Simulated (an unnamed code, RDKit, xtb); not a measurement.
# Isomers of C5H6F2O2, a sample narrowed down

A sample of isomers of C5H6F2O2 is drawn. Aim: find which of them has the lowest free energy at 298.15 K, then its properties. The sample is small against all isomers, and the most stable one of this formula need not be in it.

Plan: many cheap relaxations first (GFN2-xTB), then density-functional screening, relaxation at B3LYP/def2-SVP, vibrations (at GFN2-xTB) and a final energy. The numbers are computed, not measured.

## 1. Possible bonding patterns

Isomers were taken from a list of plausible structures; this is a sample, not all of them. That gives 3 candidates.

| label | SMILES | spin |
| --- | --- | --- |
| c178 | O=C1COC[C@@H]1C(F)F | singlet |
| c282 | OC1=C(C(F)F)COC1 | singlet |
| c939 | OC1=COC[C@@H]1C(F)F | singlet |

Candidates are built by distance geometry, with a force field where one applies, in up to four conformers (letters a to d).

## 2. Cheap relaxation of all starts

All 10 starts are relaxed the same way. One of them, c282a (taken from a list of tautomers, embedded by distance geometry and MMFF94), in full:

start.xyz reads:

```xyz
15
c282a
C      0.396209    -0.492606     0.878454
C     -0.381965    -1.619096     0.934887
C     -1.849870    -1.712035     0.937752
C      0.448751    -2.828800     0.976335
C      1.800013    -0.917918     0.863657
F     -2.338480    -2.414374    -0.045278
F     -2.413629    -0.464190     0.816660
O      0.042660     0.772219     0.794389
O      1.827298    -2.402922     0.989509
H     -0.975947     0.817536     0.769933
H     -2.198065    -2.140406     1.868888
H      0.305925    -3.397379     0.040232
H      0.318157    -3.452149     1.825305
H      2.330210    -0.668246    -0.065248
H      2.356039    -0.500854     1.693942
```

Launch:

```
xtb start.xyz --gfn 2 --opt
```

Output, cut to the lines that bear on the results:

```text
* xtb version 6.7.1
[...]
          :  # basis functions                  42          :
[...]
          :  # electrons                        52          :
[...]
          :  Hamiltonian                  GFN2-xTB          :
[...]
          :  net charge                          0          :
          :  unpaired electrons                  0          :
[...]
   *** convergence criteria satisfied after 11 iterations ***
[...]
   *** GEOMETRY OPTIMIZATION CONVERGED AFTER 19 ITERATIONS ***
[...]
   *** convergence criteria satisfied after 3 iterations ***
[...]
         ::                     SUMMARY                     ::
         :::::::::::::::::::::::::::::::::::::::::::::::::::::
         :: total energy             -31.346499645642 Eh    ::
         :: gradient norm              0.000515168875 Eh/a0 ::
         :: HOMO-LUMO gap              4.449583809425 eV    ::
         ::.................................................::
         :: SCC energy               -31.582108836213 Eh    ::
         :: -> isotropic ES            0.061111550612 Eh    ::
         :: -> anisotropic ES          0.001194870985 Eh    ::
         :: -> anisotropic XC         -0.011556765607 Eh    ::
         :: -> dispersion             -0.009952635816 Eh    ::
         :: repulsion energy           0.235609190571 Eh    ::
         :: add. restraining           0.000000000000 Eh    ::
         :: total charge               0.000000000000 e     ::
         :::::::::::::::::::::::::::::::::::::::::::::::::::::
[...]
        26        2.0000           -0.3955021             -10.7622 (HOMO)
        27                         -0.2319829              -6.3126 (LUMO)
[...]
     #   Z          covCN         q      C6AA      α(0)
     1   6 C        2.862     0.150    24.748     8.154
     2   6 C        2.986    -0.096    30.410     9.046
     3   6 C        3.469     0.306    17.675     6.309
     4   6 C        3.763     0.075    19.368     6.273
     5   6 C        3.762     0.067    19.506     6.296
     6   9 F        0.787    -0.230    11.547     4.014
     7   9 F        0.787    -0.237    11.622     4.027
     8   8 O        1.659    -0.361    20.099     6.052
     9   8 O        1.704    -0.305    19.074     5.897
    10   1 H        0.805     0.334     0.627     1.244
    11   1 H        0.923     0.063     2.162     2.299
    12   1 H        0.923     0.049     2.327     2.386
    13   1 H        0.924     0.050     2.317     2.380
    14   1 H        0.923     0.063     2.164     2.301
[...]
     #   Z sym  total        # sym  WBO       # sym  WBO       # sym  WBO
 ---------------------------------------------------------------------------
     1   6 C    3.947 --     2 C    1.719     8 O    1.131     5 C    0.995
     2   6 C    3.945 --     1 C    1.719     4 C    1.001     3 C    0.993
                             8 O    0.133
     3   6 C    3.845 --     2 C    0.993    11 H    0.947     6 F    0.935
                             7 F    0.934
     4   6 C    3.957 --     2 C    1.001     9 O    0.983    13 H    0.962
                            12 H    0.956
     5   6 C    3.957 --     1 C    0.995     9 O    0.990    15 H    0.955
                            14 H    0.950
     6   9 F    1.037 --     3 C    0.935
     7   9 F    1.034 --     3 C    0.934
     8   8 O    2.178 --     1 C    1.131    10 H    0.863     2 C    0.133
     9   8 O    2.063 --     5 C    0.990     4 C    0.983
[...]
molecular dipole:
                 x           y           z       tot (Debye)
 q only:        0.244       0.051       0.349
   full:       -0.047      -0.029       0.403       1.034
molecular quadrupole (traceless):
[...]
          | TOTAL ENERGY              -31.346499645642 Eh   |
          | GRADIENT NORM               0.000515168875 Eh/α |
          | HOMO-LUMO GAP               4.449583809425 eV   |
           -------------------------------------------------
[...]
```

## 3. What the search left

10 of the 10 relaxations converged. 10 distinct structures remain:

| label | start | SMILES after | spin | energy (kcal/mol) |
| --- | --- | --- | --- | --- |
| c178a | drawn | O=C1COC[C@@H]1C(F)F | singlet | 0.0 |
| c178c | drawn | O=C1COC[C@@H]1C(F)F | singlet | 1.7 |
| c178b | drawn | O=C1COC[C@@H]1C(F)F | singlet | 2.1 |
| c178d | drawn | O=C1COC[C@@H]1C(F)F | singlet | 3.1 |
| c939a | drawn | OC1=COC[C@@H]1C(F)F | singlet | 4.2 |
| c939c | drawn | OC1=COC[C@@H]1C(F)F | singlet | 4.9 |
| c282a | drawn | OC1=C(C(F)F)COC1 | singlet | 5.4 |
| c939b | drawn | OC1=COC[C@@H]1C(F)F | singlet | 5.6 |
| c939d | drawn | OC1=COC[C@@H]1C(F)F | singlet | 6.5 |
| c282b | drawn | OC1=C(C(F)F)COC1 | singlet | 7.7 |

## 4. Screening with a density functional

A choice of the minima (the low ones first, few conformers of a pattern, up to a cap) and the lowest that fell apart get a single point at r2SCAN-D4/def2-SVP on the tight-binding geometry, and one at HF/STO-3G for comparison. Some singlets are also tried as triplets at the same geometry (label ending in t). Within 40 kcal/mol but not screened, among others: c178b, c178d, c939b, c939d. The first, c178a:

input.yaml reads:

```yaml
crystal:
  periodic: [false, false, false]
  atoms:
    - {symbol: C, position_ang: [0.102778, 0.357346, 0.153153]}
    - {symbol: C, position_ang: [1.101413, 1.128451, 0.987460]}
    - {symbol: C, position_ang: [1.960360, -0.976763, 0.826567]}
    - {symbol: C, position_ang: [0.569582, -1.098701, 0.190211]}
    - {symbol: C, position_ang: [0.535645, -1.724508, -1.197429]}
    - {symbol: F, position_ang: [1.486357, -1.188539, -1.997374]}
    - {symbol: F, position_ang: [0.801932, -3.050270, -1.133598]}
    - {symbol: O, position_ang: [-0.844538, 0.780932, -0.441347]}
    - {symbol: O, position_ang: [1.905570, 0.178566, 1.641277]}
    - {symbol: H, position_ang: [0.622406, 1.766344, 1.732544]}
    - {symbol: H, position_ang: [1.694118, 1.762139, 0.308160]}
    - {symbol: H, position_ang: [2.723011, -0.857344, 0.043885]}
    - {symbol: H, position_ang: [2.225266, -1.818212, 1.465624]}
    - {symbol: H, position_ang: [-0.115797, -1.665869, 0.828312]}
    - {symbol: H, position_ang: [-0.439110, -1.590549, -1.691118]}
basis:
  gaussian: {orbitals: def2-SVP}
scf: {lower_state_search: "off"}
hamiltonian: {xc: {name: r2SCAN}, dispersion: d4}
output: {orbitals: {seedname: orbitals}}
```

Launch:

```
dft run input.yaml --threads 2 --pin off --max-ram 5220MiB --events-out events.jsonl --progress --plain --runs-dir runs
```

Output, cut to the lines that bear on the results:

```text
Warning: RAYON_NUM_THREADS=2 ignored (pool sized by the plan → 2); use --threads N
Functional definition: r2SCAN
  name "r2SCAN"
[...]
1720 factors; their error is unknown
[...]
mean field -14791.38942200 eV, -543.5735352948 hartree, gradient 8.5e-6 eV, S^2 0.000000; 0 other end points of the search recorded, 0 dependent functions left out
reference -14791.38943071 eV, -543.5735356148 hartree; 35, 35 occupied and 121, 121 virtual orbitals, 1720 factors
Total energy: -14791.48481264 eV, -543.5770408360 hartree
Checks for a lower state left out: stability, starts, cluster_reference, orbital_swaps, neighbouring_geometries, increment
```

It took 9.1 s on 2 threads of Intel Xeon at 2.50GHz (Skylake/Cascade Lake), shared host; peak memory 0.21 GiB.

Relative energies in kcal/mol, each column from its lowest structure that stays in one piece:

| label | SMILES | spin | GFN2-xTB | HF/STO-3G | r2SCAN-D4/def2-SVP |
| --- | --- | --- | --- | --- | --- |
| c178a | O=C1COC[C@@H]1C(F)F | singlet | 0.0 | 0.0 | 0.0 |
| c178c | O=C1COC[C@@H]1C(F)F | singlet | 1.7 | 0.7 | 2.0 |
| c282a | OC1=C(C(F)F)COC1 | singlet | 5.4 | 16.7 | 10.7 |
| c939c | OC1=COC[C@@H]1C(F)F | singlet | 4.9 | 17.9 | 13.0 |
| c939a | OC1=COC[C@@H]1C(F)F | singlet | 4.2 | 17.1 | 13.5 |
| c282b | OC1=C(C(F)F)COC1 | singlet | 7.7 | 19.1 | 13.7 |
| c178at | O=C1COC[C@@H]1C(F)F | triplet | – | – | 81.7 |
| c282at | OC1=C(C(F)F)COC1 | triplet | – | – | 104.4 |

## 5. Refinement at B3LYP/def2-SVP

3 candidates are relaxed at B3LYP/def2-SVP (chosen among the lowest in one piece, one conformer a pattern). The first, c178a:

input.yaml reads:

```yaml
crystal:
  periodic: [false, false, false]
  atoms:
    - symbol: C
      position_ang: [0.102778, 0.357346, 0.153153]
    - symbol: C
      position_ang: [1.101413, 1.128451, 0.987460]
    - symbol: C
      position_ang: [1.960360, -0.976763, 0.826567]
    - symbol: C
      position_ang: [0.569582, -1.098701, 0.190211]
    - symbol: C
      position_ang: [0.535645, -1.724508, -1.197429]
    - symbol: F
      position_ang: [1.486357, -1.188539, -1.997374]
    - symbol: F
      position_ang: [0.801932, -3.050270, -1.133598]
    - symbol: O
      position_ang: [-0.844538, 0.780932, -0.441347]
    - symbol: O
      position_ang: [1.905570, 0.178566, 1.641277]
    - symbol: H
      position_ang: [0.622406, 1.766344, 1.732544]
    - symbol: H
      position_ang: [1.694118, 1.762139, 0.308160]
    - symbol: H
      position_ang: [2.723011, -0.857344, 0.043885]
    - symbol: H
      position_ang: [2.225266, -1.818212, 1.465624]
    - symbol: H
      position_ang: [-0.115797, -1.665869, 0.828312]
    - symbol: H
      position_ang: [-0.439110, -1.590549, -1.691118]
basis:
  gaussian:
    orbitals: def2-SVP
relax:
  f_tol: 0.006
scf:
  lower_state_search: off
hamiltonian:
  xc: {name: B3LYP}
```

Launch:

```
dft run input.yaml --threads 2 --pin off --max-ram 5220MiB --events-out events.jsonl --progress --plain --runs-dir runs
```

Output, cut to the lines that bear on the results:

```text
Warning: RAYON_NUM_THREADS=2 ignored (pool sized by the plan → 2); use --threads N
[...]
Functional definition: B3LYP
  name "B3LYP"
[...]
1729 factors; integrals over basis functions are off by at most 2.8e-4 eV
[...]
mean field -14798.71376012 eV, -543.8426997560 hartree, gradient 5.6e-6 eV, S^2 0.000000; 0 other end points of the search recorded, 0 dependent functions left out
[...]
reference -14798.71398831 eV, -543.8427081417 hartree; 35, 35 occupied and 121, 121 virtual orbitals, 1729 factors
relax step   1: F+E_penalty+E_count = -14798.71376012 eV  Δ(F+E_penalty+E_count) = +0.000e0 eV  max|allowed force component| = 5.011e-1 eV/Å  Δτ_max = 0.0000 Å  (16 SCF iters, accepted)
[...]
relax step   3: F+E_penalty+E_count = -14798.75136832 eV  Δ(F+E_penalty+E_count) = -4.654e-3 eV  max|allowed force component| = 1.182e-1 eV/Å  Δτ_max = 0.0270 Å  (21 SCF iters, accepted)
[...]
Atom 6 at     0.858168    -3.069615    -1.093058 Å, force    -0.000128    -0.000929    -0.000495 eV/Å
Atom 7 at    -0.779109     0.830693    -0.520123 Å, force     0.001141    -0.000706     0.000560 eV/Å
Atom 8 at     1.879226     0.155047     1.666272 Å, force    -0.000132     0.000144    -0.000519 eV/Å
Atom 9 at     0.575363     1.756659     1.759733 Å, force    -0.000182     0.000094     0.000504 eV/Å
Atom 10 at     1.714656     1.811879     0.380038 Å, force     0.000150    -0.000453     0.000213 eV/Å
Atom 11 at     2.742795    -0.842287     0.038344 Å, force     0.000663     0.000199    -0.000558 eV/Å
Atom 12 at     2.238211    -1.850035     1.431039 Å, force    -0.000278    -0.000583    -0.000042 eV/Å
Atom 13 at    -0.120547    -1.620711     0.832951 Å, force     0.000051    -0.000154     0.000283 eV/Å
Atom 14 at    -0.488280    -1.683119    -1.647706 Å, force     0.000040     0.000187    -0.000239 eV/Å
Dipole moment:    -0.005236    -0.039638     0.247343 e Å
Checks for a lower state left out: stability, starts, cluster_reference, orbital_swaps, neighbouring_geometries, increment
```

It took 2.2 min on 2 threads of Intel Xeon at 2.50GHz (Skylake/Cascade Lake), shared host; peak memory 0.44 GiB.

Energy change by step (eV): 0.0000, -0.0330, -0.0376, -0.0388, -0.0398, -0.0401, -0.0402, -0.0402, -0.0402.

After the run. Bond lengths: C1–C2 1.528 Å, C1–C4 1.537 Å, C3–C4 1.535 Å, C4–C5 1.514 Å, C5–F6 1.363 Å, C5–F7 1.361 Å, C1–O8 1.202 Å, C2–O9 1.407 Å, C3–O9 1.425 Å, C2–H10 1.101 Å, C2–H11 1.111 Å, C3–H12 1.107 Å, C3–H13 1.098 Å, C4–H14 1.105 Å, C5–H15 1.103 Å. Some angles: C1–C2–O9 105.9°, C2–C1–C4 105.9°, C2–C1–O8 127.5°, C4–C1–O8 126.6°, C1–C4–C3 101.9°, C1–C4–C5 112.3°, C3–C4–C5 116.8°, C4–C3–O9 104.8°, C4–C5–F6 110.0°, C4–C5–F7 110.1°.

## 6. The relaxed candidates

| label | spin | r2SCAN-D4/def2-SVP (kcal/mol) | B3LYP/def2-SVP, relaxed (kcal/mol) | time |
| --- | --- | --- | --- | --- |
| c178a | singlet | 0.0 | 0.0 | 2.2 min |
| c282a | singlet | 10.7 | 9.7 | 3.3 min |
| c939c | singlet | 13.0 | 12.9 | 2.3 min |

c178a: Bond lengths: C1–C2 1.528 Å, C1–C4 1.537 Å, C3–C4 1.535 Å, C4–C5 1.514 Å, C5–F6 1.363 Å, C5–F7 1.361 Å, C1–O8 1.202 Å, C2–O9 1.407 Å, C3–O9 1.425 Å, C2–H10 1.101 Å, C2–H11 1.111 Å, C3–H12 1.107 Å, C3–H13 1.098 Å, C4–H14 1.105 Å, C5–H15 1.103 Å. Some angles: C1–C2–O9 105.9°, C2–C1–C4 105.9°, C2–C1–O8 127.5°, C4–C1–O8 126.6°, C1–C4–C3 101.9°, C1–C4–C5 112.3°, C3–C4–C5 116.8°, C4–C3–O9 104.8°, C4–C5–F6 110.0°, C4–C5–F7 110.1°.

c282a: Bond lengths: C1–C2 1.347 Å, C2–C3 1.483 Å, C2–C4 1.509 Å, C1–C5 1.504 Å, C3–F6 1.364 Å, C3–F7 1.383 Å, C1–O8 1.337 Å, C4–O9 1.424 Å, C5–O9 1.412 Å, O8–H10 0.971 Å, C3–H11 1.106 Å, C4–H12 1.109 Å, C4–H13 1.109 Å, C5–H14 1.109 Å, C5–H15 1.108 Å. Some angles: C1–C2–C3 127.7°, C1–C2–C4 108.6°, C3–C2–C4 123.7°, C2–C1–C5 109.9°, C2–C1–O8 131.6°, C5–C1–O8 118.5°, C2–C3–F6 111.6°, C2–C3–F7 110.0°, F6–C3–F7 107.1°, C2–C4–O9 105.2°.

c939c: Bond lengths: C1–C2 1.341 Å, C1–C4 1.516 Å, C3–C4 1.549 Å, C4–C5 1.519 Å, C5–F6 1.377 Å, C5–F7 1.356 Å, C1–O8 1.358 Å, C2–O9 1.371 Å, C3–O9 1.436 Å, O8–H10 0.968 Å, C2–H11 1.089 Å, C3–H12 1.102 Å, C3–H13 1.102 Å, C4–H14 1.105 Å, C5–H15 1.104 Å. Some angles: C1–C2–O9 114.4°, C2–C1–C4 108.9°, C2–C1–O8 127.4°, C4–C1–O8 123.6°, C1–C4–C3 101.0°, C1–C4–C5 112.1°, C3–C4–C5 113.9°, C4–C3–O9 107.5°, C4–C5–F6 108.9°, C4–C5–F7 110.9°.

## 7. Are they minima? Harmonic frequencies

The lowest few go on as finalists. In this search the thermal terms come from GFN2-xTB at its own nearest minimum. The first, c178a:

start.xyz reads:

```xyz
15
c178a
C      0.135414     0.377904     0.115741
C      1.105699     1.136974     1.019579
C      1.966395    -0.983549     0.814321
C      0.580701    -1.092832     0.162475
C      0.515870    -1.756726    -1.197122
F      1.404430    -1.167259    -2.046157
F      0.858168    -3.069615    -1.093058
O     -0.779109     0.830693    -0.520123
O      1.879226     0.155047     1.666272
H      0.575363     1.756659     1.759733
H      1.714656     1.811879     0.380038
H      2.742795    -0.842287     0.038344
H      2.238211    -1.850035     1.431039
H     -0.120547    -1.620711     0.832951
H     -0.488280    -1.683119    -1.647706
```

Launch:

```
xtb start.xyz --gfn 2 --ohess tight
```

Output, cut to the lines that bear on the results:

```text
* xtb version 6.7.1
[...]
          :  # basis functions                  42          :
[...]
          :  # electrons                        52          :
[...]
          :  Hamiltonian                  GFN2-xTB          :
[...]
          :  net charge                          0          :
          :  unpaired electrons                  0          :
[...]
   *** convergence criteria satisfied after 11 iterations ***
[...]
   *** GEOMETRY OPTIMIZATION CONVERGED AFTER 9 ITERATIONS ***
[...]
   *** convergence criteria satisfied after 3 iterations ***
[...]
         ::                     SUMMARY                     ::
         :::::::::::::::::::::::::::::::::::::::::::::::::::::
         :: total energy             -31.355103212877 Eh    ::
         :: gradient norm              0.000199158902 Eh/a0 ::
         :: HOMO-LUMO gap              3.689798932127 eV    ::
         ::.................................................::
         :: SCC energy               -31.580869444740 Eh    ::
         :: -> isotropic ES            0.065268798441 Eh    ::
         :: -> anisotropic ES          0.002200449044 Eh    ::
         :: -> anisotropic XC         -0.009898640611 Eh    ::
         :: -> dispersion             -0.010025240714 Eh    ::
         :: repulsion energy           0.225766231863 Eh    ::
         :: add. restraining           0.000000000000 Eh    ::
         :: total charge              -0.000000000000 e     ::
         :::::::::::::::::::::::::::::::::::::::::::::::::::::
[...]
        26        2.0000           -0.4264423             -11.6041 (HOMO)
        27                         -0.2908447              -7.9143 (LUMO)
[...]
molecular dipole:
                 x           y           z       tot (Debye)
 q only:        0.009       0.131       0.631
   full:       -0.064       0.113       0.593       1.544
molecular quadrupole (traceless):
[...]
          | TOTAL ENERGY              -31.355103212877 Eh   |
          | TOTAL ENTHALPY            -31.239805668534 Eh   |
          | TOTAL FREE ENERGY         -31.282683403450 Eh   |
          | GRADIENT NORM               0.000199237915 Eh/α |
[...]
```

## 8. Thermal terms of the finalists

As xtb prints them, at 298.15 K, with its own treatment of low modes:

| label | SMILES | spin | lowest mode (cm⁻¹) | zero-point (kcal/mol) | G − E (kcal/mol) |
| --- | --- | --- | --- | --- | --- |
| c178a | O=C1COC[C@@H]1C(F)F | singlet | 56 | 66.6 | 45.4 |
| c282a | OC1=C(C(F)F)COC1 | singlet | 30 | 66.2 | 44.9 |
| c939c | OC1=COC[C@@H]1C(F)F | singlet | 59 | 66.4 | 45.2 |

## 9. The final energy

Each finalist gets a single point at CCSD(T)/def2-SVP + MP2/def2-TZVPP - MP2/def2-SVP.

c178a, CCSD(T)/def2-SVP:

input.yaml reads:

```yaml
crystal:
  periodic: [false, false, false]
  atoms:
    - {symbol: C, position_ang: [0.135414, 0.377904, 0.115741]}
    - {symbol: C, position_ang: [1.105699, 1.136974, 1.019579]}
    - {symbol: C, position_ang: [1.966395, -0.983549, 0.814321]}
    - {symbol: C, position_ang: [0.580701, -1.092832, 0.162475]}
    - {symbol: C, position_ang: [0.515870, -1.756726, -1.197122]}
    - {symbol: F, position_ang: [1.404430, -1.167259, -2.046157]}
    - {symbol: F, position_ang: [0.858168, -3.069615, -1.093058]}
    - {symbol: O, position_ang: [-0.779109, 0.830693, -0.520123]}
    - {symbol: O, position_ang: [1.879226, 0.155047, 1.666272]}
    - {symbol: H, position_ang: [0.575363, 1.756659, 1.759733]}
    - {symbol: H, position_ang: [1.714656, 1.811879, 0.380038]}
    - {symbol: H, position_ang: [2.742795, -0.842287, 0.038344]}
    - {symbol: H, position_ang: [2.238211, -1.850035, 1.431039]}
    - {symbol: H, position_ang: [-0.120547, -1.620711, 0.832951]}
    - {symbol: H, position_ang: [-0.488280, -1.683119, -1.647706]}
basis:
  gaussian:
    orbitals: def2-SVP
correlation:
  method: ccsd_t
  frozen_orbitals: {O: 1, C: 1, F: 1, H: 0}
```

Launch:

```
dft run input.yaml --threads 2 --pin off --max-ram 5220MiB --events-out events.jsonl --progress --plain --runs-dir runs
```

Output, cut to the lines that bear on the results:

```text
Warning: RAYON_NUM_THREADS=2 ignored (pool sized by the plan → 2); use --threads N
Functional definition: HF
  name "HF"
[...]
1554 factors; integrals over basis functions are off by at most 1.3e-3 eV
[...]
mean field -14721.33309474 eV, -540.9990127538 hartree, gradient 1.7e-6 eV, S^2 0.000000; 0 other end points of the search recorded, 0 dependent functions left out
9 core orbitals not correlated: weight in the atoms' cores, before any rotation towards them, 1.000 or more for the frozen orbitals, at most 0.000 for the correlated occupied ones
reference -14721.33309474 eV, -540.9990127538 hartree; 26, 26 occupied and 121, 121 virtual orbitals, 1554 factors
second order -37.77337812 eV of doubles, -0.00000000 eV of singles
cycle   1  -38.04197228 eV  change   -2.7e-1 eV  update   1.4e-1
[...]
cycle  10  -39.19733752 eV  change   -4.6e-5 eV  update   4.0e-5
perturbative correction -1.12884952 eV, -0.0414844548 hartree
Total energy: -14761.65928179 eV, -542.4809727936 hartree
```

It took 3.6 min on 2 threads of Intel Xeon at 2.50GHz (Skylake/Cascade Lake), shared host; peak memory 1.8 GiB.

(Continued in part 2 of 2.)
